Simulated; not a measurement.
# Ds in [Rn] 5f14 6d8 7s2: an all-electron calculation

Wanted: eigenvalues, radial structure and energy terms of neutral darmstadtium.

The numbers are computed with a radial shooting solver on a logarithmic mesh, Libxc functionals (Dirac Kohn-Sham, revPBE, spin-unpolarised, spherical densities, finite nucleus; open shells fill j = l - 1/2 first), except any that are marked as measured or tabulated.

**1. The system**

| Property | Result |
| --- | --- |
| element | darmstadtium (Z = 110) |
| charge | 0 |
| electrons | 110 |
| configuration | [Rn] 5f14 6d8 7s2 |
| nuclear rms radius | 6.0522 fm |

In the logs a row gives level, spin channel, occupation and eigenvalue; Etot, Ekin, Encl (electron-nucleus), Eh (Hartree) and Exc are energies, all in hartree; err is the last residual, it the number of iterations.

**2. The calculation**

Input:

```text
Z 110
configuration [Rn] 5f14 6d8 7s2
relativity Dirac
functional pbe_r,pbe
spin unpolarised
j_filling energy
nucleus finite rms 6.0522 fm
c 137.035999084
```

Launch:

```
python run_ks.py task.json out
```

This one command runs every case of the session in turn.

The program printed:

```text
1s1/2   1   2.0000       -6695.57123908
2s1/2   1   2.0000       -1348.00558076
2p1/2   1   2.0000       -1312.75145116
2p3/2   1   4.0000        -953.19733837
3s1/2   1   2.0000        -359.01877201
3p1/2   1   2.0000        -341.72561786
3p3/2   1   4.0000        -255.18360208
3d3/2   1   4.0000        -227.92573791
3d5/2   1   6.0000        -212.79099840
4s1/2   1   2.0000        -101.21571511
4p1/2   1   2.0000         -92.78207358
4p3/2   1   4.0000         -68.32050478
4d3/2   1   4.0000         -55.14284599
4d5/2   1   6.0000         -51.11322735
4f5/2   1   6.0000         -33.79847811
4f7/2   1   8.0000         -32.62248232
5s1/2   1   2.0000         -25.55028380
5p1/2   1   2.0000         -21.82222082
5p3/2   1   4.0000         -14.94196654
5d3/2   1   4.0000          -9.49882513
5d5/2   1   6.0000          -8.51406744
5f5/2   1   6.0000          -2.16973275
5f7/2   1   8.0000          -1.97290693
6s1/2   1   2.0000          -4.34171778
6p1/2   1   2.0000          -3.04569732
6p3/2   1   4.0000          -1.70151574
6d3/2   1   4.0000          -0.29418873
6d5/2   1   4.0000          -0.20271396
7s1/2   1   2.0000          -0.30747749
Etot -45062.92468863929
Ekin 63031.53690657146
Encl -123602.29434303092
Eh 16186.25249799297
Exc -678.4197501727999
err 1.3536751202053172e-09
it 15
```

Residual by iteration: 2.5e+01, 1.4e+01, 2.3e+00, 2.6e-01, 4.5e-02, 1.2e-02, 4.5e-03, 9.2e-04, 3.0e-04, 3.3e-05, 9.0e-06, 6.3e-08, 6.6e-08, 1.4e-09, 1.4e-09.

**3. Shells**

Radial moments (bohr):

| level | occupation | energy (eV) | <r> | outermost maximum (interpolated) | 90 % within | nodes |
| --- | --- | --- | --- | --- | --- | --- |
| 1s1/2 | 2 | -182196 | 0.01017 | 0.00554 | 0.0193 | 0 |
| 2s1/2 | 2 | -36681 | 0.04172 | 0.0359 | 0.0673 | 1 |
| 2p1/2 | 2 | -35722 | 0.03253 | 0.0237 | 0.0569 | 0 |
| 2p3/2 | 4 | -25938 | 0.04556 | 0.0353 | 0.0743 | 0 |
| 3s1/2 | 2 | -9769.4 | 0.1103 | 0.103 | 0.164 | 2 |
| 3p1/2 | 2 | -9298.8 | 0.1021 | 0.0938 | 0.156 | 1 |
| 3p3/2 | 4 | -6943.9 | 0.1253 | 0.116 | 0.188 | 1 |
| 3d3/2 | 4 | -6202.2 | 0.1069 | 0.0882 | 0.167 | 0 |
| 3d5/2 | 6 | -5790.3 | 0.1133 | 0.0937 | 0.175 | 0 |
| 4s1/2 | 2 | -2754.2 | 0.2368 | 0.228 | 0.340 | 3 |
| 4p1/2 | 2 | -2524.7 | 0.2324 | 0.222 | 0.338 | 2 |
| 4p3/2 | 4 | -1859.1 | 0.2750 | 0.264 | 0.396 | 2 |
| 4d3/2 | 4 | -1500.5 | 0.2666 | 0.250 | 0.394 | 1 |
| 4d5/2 | 6 | -1390.9 | 0.2781 | 0.261 | 0.409 | 1 |
| 4f5/2 | 6 | -919.70 | 0.2577 | 0.214 | 0.393 | 0 |
| 4f7/2 | 8 | -887.70 | 0.2630 | 0.218 | 0.400 | 0 |
| 5s1/2 | 2 | -695.26 | 0.4707 | 0.456 | 0.663 | 4 |
| 5p1/2 | 2 | -593.81 | 0.4792 | 0.461 | 0.680 | 3 |
| 5p3/2 | 4 | -406.59 | 0.5640 | 0.540 | 0.799 | 3 |
| 5d3/2 | 4 | -258.48 | 0.5997 | 0.560 | 0.865 | 2 |
| 5d5/2 | 6 | -231.68 | 0.6257 | 0.582 | 0.903 | 2 |
| 6s1/2 | 2 | -118.14 | 0.9780 | 0.914 | 1.38 | 5 |
| 6p1/2 | 2 | -82.878 | 1.051 | 0.964 | 1.50 | 4 |
| 5f5/2 | 6 | -59.041 | 0.7446 | 0.635 | 1.13 | 1 |
| 5f7/2 | 8 | -53.686 | 0.7632 | 0.648 | 1.16 | 1 |
| 6p3/2 | 4 | -46.301 | 1.296 | 1.16 | 1.86 | 4 |
| 7s1/2 | 2 | -8.367 | 2.618 | 2.21 | 3.86 | 6 |
| 6d3/2 | 4 | -8.005 | 1.810 | 1.44 | 2.78 | 3 |
| 6d5/2 | 4 | -5.516 | 1.988 | 1.53 | 3.09 | 3 |

The radial density on a logarithmic grid:

```csv
r (bohr),4πr²ρ (e/bohr)
0.000458,27.69
0.000735,47.53
0.00117,76.81
0.00187,117.0
0.00298,160.8
0.00478,192.6
0.00760,190.7
0.0122,166.8
0.0194,181.9
0.0310,222.0
0.0494,188.4
0.0792,215.9
0.126,180.8
0.202,172.2
0.321,101.3
0.515,70.94
0.819,38.65
1.31,15.16
2.09,5.316
3.35,1.125
5.32,0.07631
```

Radial Coulomb (F) and exchange (G) integrals, eV:

| integral | shells | value |
| --- | --- | --- |
| F0 | 6d5/2, 6d5/2 | 12.470 |
| F2 | 6d5/2, 6d5/2 | 6.442 |
| F4 | 6d5/2, 6d5/2 | 4.245 |
| F0 | 6d5/2, 6d3/2 | 13.020 |
| F2 | 6d5/2, 6d3/2 | 6.730 |
| F4 | 6d5/2, 6d3/2 | 4.439 |
| G0 | 6d5/2, 6d3/2 | 12.860 |
| G2 | 6d5/2, 6d3/2 | 6.690 |
| G4 | 6d5/2, 6d3/2 | 4.425 |
| F0 | 6d5/2, 7s1/2 | 10.461 |

X-ray form factor f at sin θ/λ (1/Å): 0.05: 108.56, 0.15: 99.72, 0.25: 89.07, 0.4: 75.29, 0.6: 61.24, 1: 43.73, 1.5: 32.07.

**4. What came out**

```
                        quantity                   value
                    total energy     -45062.9247 hartree
exchange-correlation share of it                  1.51 %
                            −T/E                  1.3987
          highest occupied level        6d5/2, -5.516 eV
    most extended occupied level  7s1/2, <r> = 2.62 bohr
 radius at density 0.001 e/bohr³               4.46 bohr
    maxima of the radial density                       5
```

7 principal shells are occupied and 5 maxima appear in the radial density; where shells overlap, one shows as a shoulder or not at all. Relativity lifts −T/E to 1.399. No measured value stands beside this run: past hassium the ground configuration itself is only predicted.

Time and hardware: the run behind this took 0.28 s on one thread (processor not recorded).
